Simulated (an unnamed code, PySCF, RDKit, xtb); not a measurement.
# Solving CHFNaSi, step by step, part 2 of 2

Only the formula CHFNaSi is given (odd number of electrons). Aim: find the structure of lowest free energy at 298.15 K, then its properties.

xtb, the unnamed code and PySCF; isolated molecules. The steps go on from the part before.

### 11 c993 at MP2/def2-TZVPP

input.yaml

```yaml
crystal:
  periodic: [false, false, false]
  atoms:
    - {symbol: C, position_ang: [-0.739767, -0.163258, 0.076547]}
    - {symbol: F, position_ang: [1.575679, -0.812634, -1.181492]}
    - {symbol: Na, position_ang: [0.843951, 1.201254, -1.048808]}
    - {symbol: Si, position_ang: [0.475604, -1.406737, 0.043573]}
    - {symbol: H, position_ang: [-1.672618, -0.083735, 0.648861]}
basis:
  gaussian:
    orbitals: def2-TZVPP
magnetization:
  spin_polarized: true
  initial_magnetization: 1
correlation:
  method: mp2
  frozen_orbitals: {Na: 1, C: 1, H: 0, F: 1, Si: 5}
```

Launch:

```
$ dft run input.yaml --threads 1 --pin off --max-ram 2610MiB --events-out events.jsonl --progress --plain --runs-dir runs
```

The log of the run (excerpt; [...] marks lines left out):

```text
Warning: RAYON_NUM_THREADS=1 ignored (pool sized by the plan → 1); use --threads N
Functional definition: HF
  name "HF"
[...]
1013 factors; integrals over basis functions are off by at most 7.5e-4 eV
[...]
mean field -16019.91810210 eV, -588.7211315618 hartree, gradient 2.9e-6 eV, S^2 0.953172; 6 other end points of the search recorded, 0 dependent functions left out
8 core orbitals not correlated: weight in the atoms' cores, before any rotation towards them, 1.000 or more for the frozen orbitals, at most 0.000 for the correlated occupied ones
reference -16019.91810210 eV, -588.7211315618 hartree; 13, 12 occupied and 129, 130 virtual orbitals, 1013 factors
second order -18.01681112 eV of doubles, -0.00000000 eV of singles
Total energy: -16037.93491322 eV, -589.3832371582 hartree
```

Wall time 18 s (1 thread of Arm Neoverse V1, shared host).

### 12 Free energies and the winner

Energies in kcal/mol from c993; G adds the thermal terms to the CCSD(T)/def2-SVP + MP2/def2-TZVPP - MP2/def2-SVP energy. The columns left of the relaxed level are at the tight-binding geometries.

| label | SMILES | spin | GFN2-xTB | HF/STO-3G | r2SCAN-D4/def2-SVP | PBE0-D3(BJ)/def2-SVP | HF/def2-SVP | MP2/def2-SVP | CCSD(T)/def2-SVP + MP2/def2-TZVPP - MP2/def2-SVP | G | share at equilibrium | T1 |
| --- | --- | --- | --- | --- | --- | --- | --- | --- | --- | --- | --- | --- |
| c993 | [CH]1[Na][F][Si]1 ‡ | doublet | 0.0 | 0.0 | 0.0 | 0.0 | 0.0 | 0.0 | 0.0 | 0.0 | 100.0 % | 0.040 |

‡ marks the bonded skeleton alone, with all bonds drawn single: no Lewis structure was assigned that passes a check against the bond lengths.

Lowest found: c993, `[CH]1[Na][F][Si]1` ‡, a doublet of point group C1. Bond lengths: C1–Na3 2.374 Å, F2–Na3 2.147 Å, C1–Si4 1.739 Å, F2–Si4 1.750 Å, C1–H5 1.097 Å. Angles: C1–Na3–F2 73.6°, Na3–C1–Si4 86.3°, Na3–F2–Si4 93.5°, C1–Si4–F2 102.1°, Na3–C1–H5 140.6°, Si4–C1–H5 131.0°.

```xyz
5

C    -0.7398   -0.1633    0.0765
F     1.5757   -0.8126   -1.1815
Na    0.8440    1.2013   -1.0488
Si    0.4756   -1.4067    0.0436
H    -1.6726   -0.0837    0.6489
```

‡ marks the bonded skeleton alone, with all bonds drawn single: no Lewis structure was assigned that passes a check against the bond lengths.

### 13 Density, orbitals and dipole (PBE0/def2-TZVPD)

input.yaml

```yaml
crystal:
  periodic: [false, false, false]
  atoms:
    - symbol: C
      position_ang: [-0.739767, -0.163258, 0.076547]
    - symbol: F
      position_ang: [1.575679, -0.812634, -1.181492]
    - symbol: Na
      position_ang: [0.843951, 1.201254, -1.048808]
    - symbol: Si
      position_ang: [0.475604, -1.406737, 0.043573]
    - symbol: H
      position_ang: [-1.672618, -0.083735, 0.648861]
basis:
  gaussian:
    orbitals: def2-TZVPD
hamiltonian:
  xc: pbe0
magnetization:
  spin_polarized: true
  initial_magnetization: 1
output: {forces: true, orbitals: {seedname: orbitals}}
```

Launch:

```
$ dft run input.yaml --threads 1 --pin off --max-ram 2610MiB --events-out events.jsonl --progress --plain --runs-dir runs
```

The log of the run (excerpt; [...] marks lines left out):

```text
Warning: RAYON_NUM_THREADS=1 ignored (pool sized by the plan → 1); use --threads N
[... 2 set-up lines as earlier in the session ...]
[...]
1048 factors; their error is unknown
[...]
mean field -16054.92832508 eV, -590.0077335255 hartree, gradient 3.2e-5 eV, S^2 0.772393; 2 other end points of the search recorded, 0 dependent functions left out
[...]
reference -16054.92837660 eV, -590.0077354187 hartree; 21, 20 occupied and 143, 144 virtual orbitals, 1048 factors
Total energy: -16054.92837660 eV, -590.0077354187 hartree
Atom 0 at    -0.739767    -0.163258     0.076547 Å, force    -0.091707    -0.178978     0.161729 eV/Å
Atom 1 at     1.575679    -0.812634    -1.181492 Å, force    -0.171538    -0.294143     0.277203 eV/Å
Atom 2 at     0.843951     1.201254    -1.048808 Å, force    -0.078751     0.085015     0.037824 eV/Å
Atom 3 at     0.475604    -1.406737     0.043573 Å, force     0.043758     0.410440    -0.313202 eV/Å
Atom 4 at    -1.672618    -0.083735     0.648861 Å, force     0.298238    -0.022335    -0.163555 eV/Å
Dipole moment:     0.347276     1.191772    -0.548135 e Å
```

Wall time 20 s (1 thread of Arm Neoverse V1, shared host).

### 14 Frequencies after a tight-binding relaxation (GFN2-xTB)

start.xyz

```xyz
5
c993
C     -0.739767    -0.163258     0.076547
F      1.575679    -0.812634    -1.181492
Na     0.843951     1.201254    -1.048808
Si     0.475604    -1.406737     0.043573
H     -1.672618    -0.083735     0.648861
```

Launch:

```
$ xtb start.xyz --gfn 2 --ohess tight --uhf 1
```

The log of the run (excerpt; [...] marks lines left out):

```text
* xtb version 6.7.1
[...]
          :  # basis functions                  23          :
[...]
          :  # electrons                        17          :
[...]
          :  Hamiltonian                  GFN2-xTB          :
[...]
          :  net charge                          0          :
          :  unpaired electrons                  1          :
[...]
   *** convergence criteria satisfied after 20 iterations ***
[...]
   *** GEOMETRY OPTIMIZATION CONVERGED AFTER 13 ITERATIONS ***
[...]
   *** convergence criteria satisfied after 3 iterations ***
[...]
         ::                     SUMMARY                     ::
         :::::::::::::::::::::::::::::::::::::::::::::::::::::
         :: total energy              -9.249592064199 Eh    ::
         :: gradient norm              0.000128521799 Eh/a0 ::
         :: HOMO-LUMO gap              1.833897348089 eV    ::
         ::.................................................::
         :: SCC energy                -9.304104701611 Eh    ::
         :: -> isotropic ES            0.062782008535 Eh    ::
         :: -> anisotropic ES          0.002593317779 Eh    ::
         :: -> anisotropic XC         -0.005311742747 Eh    ::
         :: -> dispersion             -0.002364891776 Eh    ::
         :: repulsion energy           0.054512637412 Eh    ::
         :: add. restraining           0.000000000000 Eh    ::
         :: total charge              -0.000000000000 e     ::
         :::::::::::::::::::::::::::::::::::::::::::::::::::::
[...]
         9        1.0214           -0.2675036              -7.2791 (HOMO)
        10                         -0.2001090              -5.4452 (LUMO)
[...]
     #   Z          covCN         q      C6AA      α(0)
     1   6          2.555    -0.361    38.482    10.140
     2   9          1.293    -0.453    14.198     4.453
     3  11          2.149     0.503    70.704    27.211
     4  14          2.391     0.336   183.846    29.516
     5   1          0.924    -0.025     3.529     2.938
[...]
          | TOTAL ENERGY               -9.249592064197 Eh   |
          | TOTAL ENTHALPY             -9.228477087338 Eh   |
          | TOTAL FREE ENERGY          -9.264357403474 Eh   |
          | GRADIENT NORM               0.000128496894 Eh/α |
[...]
```

### 15 Electronic excitations (TD-CAM-B3LYP/def2-SVPD)

geometry.xyz

```xyz
5
CHFNaSi
C     -0.739767    -0.163258     0.076547
F      1.575679    -0.812634    -1.181492
Na     0.843951     1.201254    -1.048808
Si     0.475604    -1.406737     0.043573
H     -1.672618    -0.083735     0.648861
```

input.py

```python
# CHFNaSi
from pyscf import gto, dft, tdscf

mol = gto.M(
    atom='geometry.xyz',
    charge=0,
    spin=1,
    max_memory=1860,
    verbose=3,
    basis='def2-svpd',
)

ks = dft.UKS(mol)
ks.xc = 'cam-b3lyp'
ks = ks.density_fit(auxbasis='def2-universal-jkfit')
ks.grids.level = 2
ks.max_cycle = 100
ks.kernel()
if not ks.converged:
    ks = ks.newton().run(ks.mo_coeff, ks.mo_occ)

energy = ks.e_tot
print('E = %.10f Eh' % energy)

td = tdscf.TDA(ks)
td.nstates = 5
td.kernel()
td.analyze()
roots = td.e * 27.211386
osc = td.oscillator_strength()
print('state   eV      nm      f')
for i, (w, f) in enumerate(zip(roots, osc), 1):
    print('%3d %9.4f %8.1f %9.5f' % (i, w, 1239.842 / w, f))
```

Launch:

```
$ OMP_NUM_THREADS=1 python input.py
```

The log of the run:

```text
WARN: HOMO -0.215391013440455 >= LUMO -0.215391013440455

converged SCF energy = -590.00898111635  <S^2> = 0.77397206  2S+1 = 2.0238301
E = -590.0089811164 Eh
Excitation energies (eV)
[0.65451539 2.37231568 3.13109455 3.34503248 3.60190822]

** Excitation energies and oscillator strengths **
state   eV      nm      f
  1    0.6545   1894.3   0.00140
  2    2.3723    522.6   0.03143
  3    3.1311    396.0   0.00030
  4    3.3450    370.7   0.00450
  5    3.6019    344.2   0.07054
```

The roots found:

| excited state | energy (eV) | strength |
| --- | --- | --- |
| 1 | 0.655 | 0.0014 |
| 2 | 2.372 | 0.0314 |
| 3 | 3.131 | 0.0003 |
| 4 | 3.345 | 0.0045 |
| 5 | 3.602 | 0.0705 |

### 16 The cation at the same geometry (PBE0/def2-TZVPD)

input.yaml

```yaml
crystal:
  periodic: [false, false, false]
  atoms:
    - {symbol: C, position_ang: [-0.739767, -0.163258, 0.076547]}
    - {symbol: F, position_ang: [1.575679, -0.812634, -1.181492]}
    - {symbol: Na, position_ang: [0.843951, 1.201254, -1.048808]}
    - {symbol: Si, position_ang: [0.475604, -1.406737, 0.043573]}
    - {symbol: H, position_ang: [-1.672618, -0.083735, 0.648861]}
basis:
  gaussian: {orbitals: def2-TZVPD}
total_charge: 1
hamiltonian: {xc: pbe0}
```

Launch:

```
$ dft run input.yaml --threads 1 --pin off --max-ram 2610MiB --events-out events.jsonl --progress --plain --runs-dir runs
```

The log of the run:

```text
Warning: RAYON_NUM_THREADS=1 ignored (pool sized by the plan → 1); use --threads N
[... 2 set-up lines as earlier in the session ...]
  parameter a = 0.25
  parameter kappa = 0.804
  parameter beta = 0.06672455060314922
  exchange = (1 - a)*pbe_x(kappa = kappa, mu = beta*pi^2/3) + a*exact_x
  correlation = pbe_c(beta = beta)
1048 factors; their error is unknown
mean field evaluation 1: about -16020.2537 eV, gradient 1.1e2 eV
mean field evaluation 2: about -15932.7820 eV, gradient 2.0e2 eV
mean field evaluation 4: about -16044.7836 eV, gradient 2.7e1 eV
mean field evaluation 8: about -16047.1112 eV, gradient 3.7e-1 eV
mean field evaluation 16: about -16047.1487 eV, gradient 2.3e-3 eV
mean field -16047.14869621 eV, -589.7218374377 hartree, gradient 3.0e-5 eV, S^2 0.000000; 2 other end points of the search recorded, 0 dependent functions left out
reference -16047.14872973 eV, -589.7218386694 hartree; 20, 20 occupied and 144, 144 virtual orbitals, 1048 factors
Total energy: -16047.14872973 eV, -589.7218386694 hartree
```

It took 7.5 s on 1 thread of Arm Neoverse V1, shared host.

Difference from the parent: 7.78 eV. Only this spin of the product was run; a higher spin can lie lower.

### 17 The anion at the same geometry (PBE0/def2-TZVPD)

input.yaml, as its differences from that of step 16:

```diff
@@ -9,4 +9,8 @@
 basis:
-  gaussian: {orbitals: def2-TZVPD}
-total_charge: 1
-hamiltonian: {xc: pbe0}
+  gaussian:
+    orbitals: def2-TZVPD
+total_charge: -1
+hamiltonian:
+  xc: pbe0
+scf:
+  lower_state_search: off
```

Launch:

```
$ dft run input.yaml --threads 1 --pin off --max-ram 2610MiB --events-out events.jsonl --progress --plain --runs-dir runs
```

The log of the run (excerpt; [...] marks lines left out):

```text
Warning: RAYON_NUM_THREADS=1 ignored (pool sized by the plan → 1); use --threads N
[... 2 set-up lines as earlier in the session ...]
[...]
1048 factors; their error is unknown
[...]
mean field -16055.96977089 eV, -590.0460059531 hartree, gradient 3.7e-6 eV, S^2 0.000000; 0 other end points of the search recorded, 0 dependent functions left out
reference -16055.96981281 eV, -590.0460074936 hartree; 21, 21 occupied and 143, 143 virtual orbitals, 1048 factors
Total energy: -16055.96981281 eV, -590.0460074936 hartree
Checks for a lower state left out: stability, starts, cluster_reference, orbital_swaps, neighbouring_geometries, increment
```

Run time: 3.9 s. Hardware: 1 thread of Arm Neoverse V1, shared host.

Parent less the species with the added electron: 1.04 eV.

### 18 The quartet at the same geometry (PBE0/def2-TZVPD)

input.yaml

```yaml
crystal:
  periodic: [false, false, false]
  atoms:
    - symbol: C
      position_ang: [-0.739767, -0.163258, 0.076547]
    - symbol: F
      position_ang: [1.575679, -0.812634, -1.181492]
    - symbol: Na
      position_ang: [0.843951, 1.201254, -1.048808]
    - symbol: Si
      position_ang: [0.475604, -1.406737, 0.043573]
    - symbol: H
      position_ang: [-1.672618, -0.083735, 0.648861]
basis:
  gaussian:
    orbitals: def2-TZVPD
magnetization:
  spin_polarized: true
  initial_magnetization: 3
hamiltonian:
  xc: pbe0
```

Launch:

```
$ dft run input.yaml --threads 1 --pin off --max-ram 2610MiB --events-out events.jsonl --progress --plain --runs-dir runs
```

The log of the run (excerpt; [...] marks lines left out):

```text
Warning: RAYON_NUM_THREADS=1 ignored (pool sized by the plan → 1); use --threads N
[... 7 set-up lines as earlier in the session ...]
1048 factors; their error is unknown
mean field evaluation 1: about -16045.3788 eV, gradient 3.8e1 eV
mean field evaluation 2: about -16026.6128 eV, gradient 6.1e1 eV
mean field evaluation 4: about -16052.0591 eV, gradient 9.6e0 eV
mean field evaluation 8: about -16052.3902 eV, gradient 1.1e-1 eV
mean field evaluation 16: about -16052.4273 eV, gradient 2.4e-3 eV
mean field evaluation 32: about -16050.5532 eV, gradient 9.9e0 eV
mean field -16052.42730333 eV, -589.9158226715 hartree, gradient 1.0e-5 eV, S^2 3.768910; 5 other end points of the search recorded, 0 dependent functions left out
reference -16052.42737873 eV, -589.9158254423 hartree; 22, 19 occupied and 142, 145 virtual orbitals, 1048 factors
Total energy: -16052.42737873 eV, -589.9158254423 hartree
```

Wall time 21 s (1 thread of Arm Neoverse V1, shared host).

It lies 2.50 eV above the doublet.

### 19 Stability of the SCF solution (PBE0/def2-SVP)

geometry.xyz, as its differences from that of step 15:

```diff
@@ -1,3 +1,3 @@
 5
-CHFNaSi
+
 C     -0.739767    -0.163258     0.076547
```

run.py

```python
# CHFNaSi
from pyscf import gto, dft

system = gto.M(
    atom='geometry.xyz',
    max_memory=1860,
    verbose=3,
    basis='def2-svp',
    spin=1,
    charge=0,
)

calc0 = dft.UKS(system)
calc0.xc = 'pbe0'
calc0 = calc0.density_fit(auxbasis='def2-universal-jkfit')
calc0.grids.level = 3
calc0.max_cycle = 100
calc0.kernel()
if not calc0.converged:
    calc0 = calc0.newton().run(calc0.mo_coeff, calc0.mo_occ)

energy = calc0.e_tot
print('Final energy', energy)
mo_i, mo_e, stable_i, stable_e = calc0.stability(internal=True, external=True, return_status=True)
print('stable: internal', stable_i, 'external', stable_e)
```

Launch:

```
$ OMP_NUM_THREADS=1 python run.py
```

The log of the run:

```text
WARN: HOMO -0.221872598301488 >= LUMO -0.221872598301488

converged SCF energy = -589.676020743084  <S^2> = 0.77227608  2S+1 = 2.0221534
Final energy -589.6760207430839
<class 'pyscf.df.df_jk.DFUKS'> wavefunction is stable in the internal stability analysis
<class 'pyscf.df.df_jk.DFUKS'> wavefunction is stable in the real -> complex stability analysis
<class 'pyscf.df.df_jk.DFUKS'> wavefunction has an UHF/UKS -> GHF/GKS instability
stable: internal True external False
```

The stability test raises a flag; for an open shell a flag towards a general spinor solution can be the free rotation of the spin.

### 20 What came out

This closing draws on all 2 parts.

| quantity | value |
| --- | --- |
| lowest structure found | [CH]1[Na][F][Si]1 ‡, doublet, C1 |
| funnel | 48 starts, 19 minima at GFN2-xTB, 13 screening runs, 1 rescued, 3 relaxed, 1 ranked |
| harmonic wavenumbers, lowest and highest (PBE0-D3(BJ)/def2-SVP) | 103 and 3214 cm⁻¹ |
| rotational constants, same geometry | 0.269, 0.1592, 0.1017 cm⁻¹ |
| dipole moment (PBE0/def2-TZVPD) | 6.52 D |
| HOMO energy (highest over α and β) (PBE0/def2-TZVPD) | -5.31 eV |
| LUMO energy (lowest over α and β) (PBE0/def2-TZVPD) | -2.42 eV |
| lowest excitation (TD-CAM-B3LYP/def2-SVPD) | 0.65 eV (f = 0.001) |
| strongest of the states computed, same level | 3.60 eV (f = 0.071) |
| vertical ionisation energy (to the singlet cation) | 7.78 eV |
| vertical electron affinity | 1.04 eV |
| vertical quartet less doublet | +2.50 eV |

**Reading.** `[CH]1[Na][F][Si]1` ‡ comes out lowest. Only this structure reached the final ranking, so no rival was compared at the last level. The stability test raises a flag; for an open shell a flag towards a general spinor solution can be the free rotation of the spin. The search is not exhaustive (a finite list of starts, one conformer a finalist), so a lower isomer can't be ruled out.

‡ marks the bonded skeleton alone, with all bonds drawn single: no Lewis structure was assigned that passes a check against the bond lengths.
